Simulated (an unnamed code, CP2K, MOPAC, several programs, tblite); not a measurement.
## What each method gives for MgZn3S4 (ordering on rocksalt)

MgZn3S4 as one 8-atom ordering (Pm-3m) on the rocksalt lattice, relaxed with r2SCAN in the unnamed code, was computed with several methods. Space group Pm-3m (No. 221), cubic; conventional cell a = 5.099 Å, 16.57 Å³ an atom. Mg is surrounded by 6 S at 2.55 Å; S is surrounded by 6 Zn at 2.55 Å; Zn is surrounded by 6 S at 2.55 Å; S is surrounded by 2 Mg at 2.55 Å and 4 Zn at 2.55 Å. The cell comes from a prototype generator: it can be a known phase or a hypothetical one. Spin polarisation is off.

```cif
data_structure
_symmetry_space_group_name_H-M 'Pm-3m'
_symmetry_Int_Tables_number 221
_cell_length_a 5.0989
_cell_length_b 5.0989
_cell_length_c 5.0989
_cell_angle_alpha 90.000
_cell_angle_beta 90.000
_cell_angle_gamma 90.000
_cell_volume 132.57
loop_
_atom_site_label
_atom_site_type_symbol
_atom_site_symmetry_multiplicity
_atom_site_Wyckoff_symbol
_atom_site_fract_x
_atom_site_fract_y
_atom_site_fract_z
_atom_site_occupancy
Mg1 Mg 1 a 0.00000 0.00000 0.00000 1
S1 S 1 b 0.50000 0.50000 0.50000 1
Zn1 Zn 3 c 0.50000 0.50000 0.00000 1
S2 S 3 d 0.00000 0.00000 0.50000 1
```

Gaps and times are for a single point on this cell; volume and bulk modulus come from each method's own relaxation or energy curve at fixed shape. Times are rough, from shared hosts (Arm Neoverse V2), and each method has its own mesh and cell size. A star marks a curve whose lowest point is an end point. PM6 (MOPAC), PM7 (MOPAC), GFN1-xTB (tblite), GFN2-xTB (tblite) treat a cluster of cells at its zone centre, which samples few k points: where these miss a band edge, the gap comes out too large for that reason alone. Gaps from k meshes are read at a limited set of points (mesh, symmetry points, PBE's band edges), so each method's own least gap may be somewhat smaller. xTB and the PM methods were fitted mostly to molecules, and can miss a solid's gap by electronvolts. Minimal bases can be far off for gaps. d marks a direct gap, i an indirect one (no mark: not told apart), a dash a value that wasn't computed or didn't pass its checks.

| method | kind | gap (eV) | own volume (Å³/atom) | bulk modulus (GPa) | atoms computed | processor time |
| --- | --- | --- | --- | --- | --- | --- |
| light PBE (260 eV, its own mesh) | light plane-wave | overlap 0.05 | – | – | 8 | 1.6 s |
| GFN1-xTB (tblite) | tight binding | 0.15 | 18.19* | – | 64 | – |
| PM7 (MOPAC) | semi-empirical | 1.05 | – | – | 64 | – |
| GFN2-xTB (tblite) | tight binding | 0 | – | – | 64 | – |
| PBE | semilocal | overlap 0.25 | 16.95 | 82 | 8 | 8.5 s |
| PBE/SZV (CP2K) | small basis | overlap 0.72 | – | – | 8 | – |
| r2SCAN | semilocal | 0.20 i | 16.57 | 93 | 8 | 19 s |
| PBE/DZVP (CP2K) | small basis | overlap 0.24 | – | – | 8 | – |
| PM6 (MOPAC) | semi-empirical | 2.94 | – | – | 64 | – |

Against r2SCAN (0.20 eV) and with closed or daggered gaps left aside, the nearest gap at the points sampled is that of GFN1-xTB (tblite) (-0.05 eV) and the farthest that of PM6 (MOPAC) (+2.75 eV). r2SCAN is only a yardstick of convenience: semilocal gaps usually lie below measured ones, which GLLB-SC and hybrids aim to mend.

Volumes against r2SCAN's: PBE +2.3 %.

With PBE the bands overlap or touch, or nearly. Semilocal functionals can close a real gap, so this doesn't show a metal; small gaps of other methods may in turn close between the points read or with spin-orbit coupling, and the solid may be a semimetal.
